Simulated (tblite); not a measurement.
# GeH2S2F2 (SMILES [F][Ge]([F])([SH])[SH]): GFN1-xTB

Aim: the electronic atomisation energy of GeH2S2F2 at GFN1-xTB, from 5 runs. 

The results are computed with tblite 0.8.0.

15 further runs of the same task are left out: 15 set aside as unsound or not needed.

### 1 Starting point

GeH2S2F2 has 7 atoms, charge 0, and is taken as a singlet. As SMILES, `[F][Ge]([F])([SH])[SH]`. The shape was relaxed beforehand at GFN1-xTB. This is one conformer, not always the lowest.

Bond lengths: F1–Ge2 1.716 Å, Ge2–F3 1.716 Å, Ge2–S4 2.148 Å, Ge2–S5 2.146 Å, S4–H6 1.315 Å, S5–H7 1.318 Å. Angles: F1–Ge2–F3 100.2°, F1–Ge2–S4 109.2°, F1–Ge2–S5 109.5°, F3–Ge2–S4 109.3°, F3–Ge2–S5 109.5°, S4–Ge2–S5 117.7°, Ge2–S4–H6 95.2°, Ge2–S5–H7 96.0°.

### 2 Vibrational wavenumbers at GFN1-xTB

The input, start.xyz:

```xyz
7
start geometry
F      0.917163    -1.326214     1.124441
Ge     0.105207    -0.384167    -0.057512
F     -0.953123    -1.565057    -0.712274
S     -1.051115     1.137682     0.923214
S      1.502924     0.237978    -1.562896
H     -1.707658     0.304511     1.701083
H      1.248002     1.527066    -1.461655
```

The input, xtb_job.py:

```python
"""GFN1-xTB harmonic vibrations"""
import json
import numpy as np
from tblite.interface import Calculator
from tblite.interface import symbols_to_numbers
from ase.data import atomic_masses

symbols = list(map(str, np.loadtxt("start.xyz", skiprows=2, usecols=0, dtype=str, ndmin=1)))
numbers = np.array(symbols_to_numbers(symbols))
positions = np.loadtxt("start.xyz", skiprows=2, usecols=(1, 2, 3), ndmin=2) / 0.529177210903

calculator = Calculator("GFN1-xTB", numbers, positions, charge=0, uhf=0)
calculator.set("verbosity", 0)
calculator.set("accuracy", 0.01)
result = calculator.singlepoint()
h = 0.005  # bohr
n = positions.size
H, D = np.zeros((n, n)), np.zeros((n, 3))
for a in range(n):
    g, d = [], []
    for sign in (1, -1):
        x = positions.ravel().copy()
        x[a] += sign * h
        calculator.update(x.reshape(-1, 3))
        y = calculator.singlepoint()
        g.append(y.get('gradient').ravel())
        d.append(y.get('dipole'))
    H[a], D[a] = (g[0] - g[1]) / (2 * h), (d[0] - d[1]) / (2 * h)
mass = np.repeat(atomic_masses[numbers], 3)
H = (H + H.T) / 2 / np.sqrt(np.outer(mass, mass))
# project out translations and rotations
com = positions - atomic_masses[numbers] @ positions / atomic_masses[numbers].sum()
T = [np.tile(v, len(numbers)) for v in np.eye(3)] + [np.cross(com, v).ravel() for v in np.eye(3)]
U, sv, _ = np.linalg.svd((np.array(T) * np.sqrt(mass)).T)
Q = U[:, (sv > 1e-3 * sv.max()).sum():]
w, V = np.linalg.eigh(Q.T @ H @ Q)
freq = np.sign(w) * np.sqrt(np.abs(w)) * 5140.487
inten = (((Q @ V).T / np.sqrt(mass)) @ D) ** 2
inten = inten.sum(axis=1) * 974.88
print(f"E = {result.get('energy'):.8f} Eh, max gradient {np.abs(result.get('gradient')).max():.2e} Eh/bohr")
print("mode   frequency/cm^-1   IR/(km/mol)")
for i, (v, s) in enumerate(zip(freq, inten), 1):
    print(f"{i:4d} {v:14.2f} {s:14.3f}")
zpe = freq[freq > 0].sum() / 2 / 219474.63
print(f"imaginary modes: {(freq < -10).sum()}, zero-point energy {zpe:.6f} Eh = {zpe * 27.211386:.4f} eV")
out = {k: np.asarray(result.get(k)).tolist() for k in ("energy", "gradient", "charges", "dipole", "orbital-energies", "orbital-occupations")}
out.update(symbols=symbols, positions=(positions * 0.529177210903).tolist(), frequencies=freq.tolist(), intensities=inten.tolist(), zpe=zpe)
json.dump(out, open("results.json", "w"))
```

Started as:

```
$ python xtb_job.py
```

Log:

```text
E = -20.55824929 Eh, max gradient 2.77e-05 Eh/bohr
mode   frequency/cm^-1   IR/(km/mol)
   1          50.48         30.631
   2         113.84          3.061
   3         139.51          1.255
   4         153.92         18.648
   5         189.48         49.085
   6         202.16         53.013
   7         207.62         30.806
   8         428.64          1.309
   9         483.80        139.626
  10         492.85         71.810
  11         502.02        122.111
  12         677.75         39.428
  13         726.96         50.371
  14        2637.40        187.718
  15        2657.80        130.478
imaginary modes: 0, zero-point energy 0.022017 Eh = 0.5991 eV
```

It took 1.2 s on 1 thread of Intel Xeon at 2.50GHz (Skylake/Cascade Lake), shared host.

### 3 The F atom: a single-point energy at GFN1-xTB

The input, xtb_job.py:

```python
import json
import numpy as np
from tblite.interface import Calculator

symbols = ["F"]
numbers = np.array([9])
positions = np.array([  # bohr
    [0.000000, 0.000000, 0.000000],
])

tb = Calculator("GFN1-xTB", numbers, positions, charge=0, uhf=1)
tb.set("accuracy", 0.1)
tb.add("spin-polarization", 1.0)
wfn = tb.singlepoint()

print(f"Total energy: {wfn.get('energy') * 27.211386:.8f} eV")
eps = np.atleast_2d(wfn.get("orbital-energies")) * 27.211386
occ = np.atleast_2d(wfn.get("orbital-occupations"))
filled = occ.sum(axis=0) if eps.shape[0] == 1 else occ[0]
homo = np.nonzero(filled > 0.5)[0].max()
print(f"HOMO {eps[0, homo]:.4f} eV")
if homo + 1 < eps.shape[1]:
    print(f"LUMO {eps[0, homo + 1]:.4f} eV, gap {eps[0, homo + 1] - eps[0, homo]:.4f} eV")
mu = wfn.get("dipole") * 2.541746
print(f"dipole: {np.linalg.norm(mu):.4f} D, components " + " ".join(f"{c:.4f}" for c in mu))
q = wfn.get("charges")
print("Charges:", " ".join(f"{s}{i + 1}={c:+.4f}" for i, (s, c) in enumerate(zip(symbols, q))))
out = {k: np.asarray(wfn.get(k)).tolist() for k in ("energy", "gradient", "charges", "dipole", "orbital-energies", "orbital-occupations")}
out.update(symbols=symbols, positions=(positions * 0.529177210903).tolist())
json.dump(out, open("results.json", "w"))
```

Run the same way, it converges to -5.01191 Eh (log not shown).

### 4 The Ge atom: a single-point energy at GFN1-xTB

The input, job.py:

```python
"""GFN1-xTB single point"""
import json
import numpy as np
from tblite.interface import Calculator
from tblite.interface import symbols_to_numbers

geometry = """
Ge     0.000000     0.000000     0.000000
"""
lines = [l.split() for l in geometry.strip().splitlines()]
symbols = [l[0] for l in lines]
numbers = np.array(symbols_to_numbers(symbols))
positions = np.array([l[1:4] for l in lines], float) / 0.52917721

tb = Calculator("GFN1-xTB", numbers, positions, charge=0, uhf=2)
tb.set("accuracy", 0.1)
tb.add("spin-polarization", 1.0)
res = tb.singlepoint()

print(f"total energy: {res.get('energy'):.8f} Eh")
eps = np.atleast_2d(res.get("orbital-energies")) * 27.211386
occ = np.atleast_2d(res.get("orbital-occupations"))
filled = occ.sum(axis=0) if eps.shape[0] == 1 else occ[0]
homo = np.nonzero(filled > 0.5)[0].max()
print("  MO   occupation   energy/eV")
for i in range(max(0, homo - 4), min(eps.shape[1], homo + 5)):
    print(f"{i + 1:4d} {filled[i]:10.4f} {eps[0, i]:12.4f}")
mu = res.get("dipole") * 2.541746
print(f"Dipole moment: {np.linalg.norm(mu):.4f} D, components " + " ".join(f"{c:.4f}" for c in mu))
q = res.get("charges")
print("Charges:", " ".join(f"{s}{i + 1}={c:+.4f}" for i, (s, c) in enumerate(zip(symbols, q))))
out = {k: np.asarray(res.get(k)).tolist() for k in ("energy", "gradient", "charges", "dipole", "orbital-energies", "orbital-occupations")}
out.update(symbols=symbols, positions=(positions * 0.529177210903).tolist())
json.dump(out, open("results.json", "w"))
```

Run the same way, it converges to -1.54255 Eh (log not shown).

### 5 The H atom: the energy at GFN1-xTB

The input, calc.py:

```python
import json
import numpy as np
from ase import Atom, Atoms
from tblite.ase import TBLite
from ase.units import kcal, mol as mol_
from ase.units import Debye

atoms = Atoms([
    Atom("H", (0.000000, 0.000000, 0.000000)),
])
start = atoms.get_positions()

atoms.calc = TBLite(
    method="GFN1-xTB",
    multiplicity=2,
    accuracy=0.1,
    spin_polarization=1.0,
)
print(f"E: {atoms.get_potential_energy() / (kcal / mol_):.6f} kcal/mol")
print(f"Dipole: {np.linalg.norm(atoms.get_dipole_moment()) / Debye:.4f} D")
print("Charges:", np.round(atoms.get_charges(), 4))
json.dump(dict(energy=atoms.get_potential_energy(), forces=atoms.get_forces().tolist(), dipole=atoms.get_dipole_moment().tolist(), charges=atoms.get_charges().tolist(),
               symbols=atoms.get_chemical_symbols(), start=start.tolist(), final=atoms.positions.tolist()), open("results.json", "w"))
```

Run the same way, it converges to -0.43724 Eh (log not shown).

### 6 The S atom: the energy at GFN1-xTB

The input, script.py:

```python
# GFN1-xTB single point
import json
import numpy as np
from tblite.interface import Calculator

symbols = ["S"]
numbers = np.array([16])
positions = np.array([
    [0.000000, 0.000000, 0.000000],
]) / 0.5291772

xtb = Calculator("GFN1-xTB", numbers, positions, charge=0, uhf=2)
xtb.set("accuracy", 0.1)
xtb.add("spin-polarization", 1.0)
res = xtb.singlepoint()

print(f"E(total): {res.get('energy'):.8f} Eh")
eps = np.atleast_2d(res.get("orbital-energies")) * 27.211386
occ = np.atleast_2d(res.get("orbital-occupations"))
filled = occ.sum(axis=0) if eps.shape[0] == 1 else occ[0]
homo = np.nonzero(filled > 0.5)[0].max()
print("  MO   occupation   energy/eV")
for i in range(max(0, homo - 4), min(eps.shape[1], homo + 5)):
    print(f"{i + 1:4d} {filled[i]:10.4f} {eps[0, i]:12.4f}")
mu = res.get("dipole") * 2.541746
print(f"Dipole moment: {np.linalg.norm(mu):.4f} D, components " + " ".join(f"{c:.4f}" for c in mu))
q = res.get("charges")
print("Charges:", " ".join(f"{s}{i + 1}={c:+.4f}" for i, (s, c) in enumerate(zip(symbols, q))))
out = {k: np.asarray(res.get(k)).tolist() for k in ("energy", "gradient", "charges", "dipole", "orbital-energies", "orbital-occupations")}
out.update(symbols=symbols, positions=(positions * 0.529177210903).tolist())
json.dump(out, open("results.json", "w"))
```

Run the same way, it converges to -3.56511 Eh (log not shown).

### 7 Results

Level: GFN1-xTB.

| quantity | value |
| --- | --- |
| molecule: total energy | -20.55825 Eh |
| molecule: dipole moment | 3.40 D |
| molecule: HOMO energy | -12.15 eV |
| molecule: LUMO energy | -6.01 eV |
| molecule: HOMO–LUMO gap | 6.14 eV |
| molecule: largest force on an atom | 0.001 eV/Å |
| molecule: lowest harmonic wavenumber | 50 cm⁻¹ |
| molecule: highest harmonic wavenumber | 2658 cm⁻¹ |
| molecule: zero-point energy | 57.8 kJ/mol |
| F atom: total energy | -5.01191 Eh |
| F atom: dipole moment | 0.00 D |
| F atom: HOMO energy (as the program lists it) | -18.09 eV |
| F atom: largest force on an atom | 0.000 eV/Å |
| Ge atom: total energy | -1.54255 Eh |
| Ge atom: dipole moment | 0.00 D |
| Ge atom: HOMO energy (as the program lists it) | -8.77 eV |
| Ge atom: LUMO energy (as the program lists it) | -3.45 eV |
| Ge atom: largest force on an atom | 0.000 eV/Å |
| H atom: total energy | -0.43724 Eh |
| H atom: dipole moment | 0.00 D |
| H atom: largest force on an atom | 0.000 eV/Å |
| S atom: total energy | -3.56511 Eh |
| S atom: dipole moment | 0.00 D |
| S atom: HOMO energy (as the program lists it) | -12.96 eV |
| S atom: LUMO energy (as the program lists it) | -2.37 eV |
| S atom: largest force on an atom | 0.000 eV/Å |
| electronic atomisation energy | 26.863 eV |

What this shows: Taking the molecule apart into free atoms costs 26.86 eV (2592 kJ/mol), before zero-point energy and without spin-orbit coupling. Tight-binding and semi-empirical models aren't fitted to free atoms, so this value can be far from the true one. All 15 modes (molecule) are real, so the shape is a minimum at this level. Mulliken charges (molecule) run from -0.33 on F1 to +0.63 on Ge2.
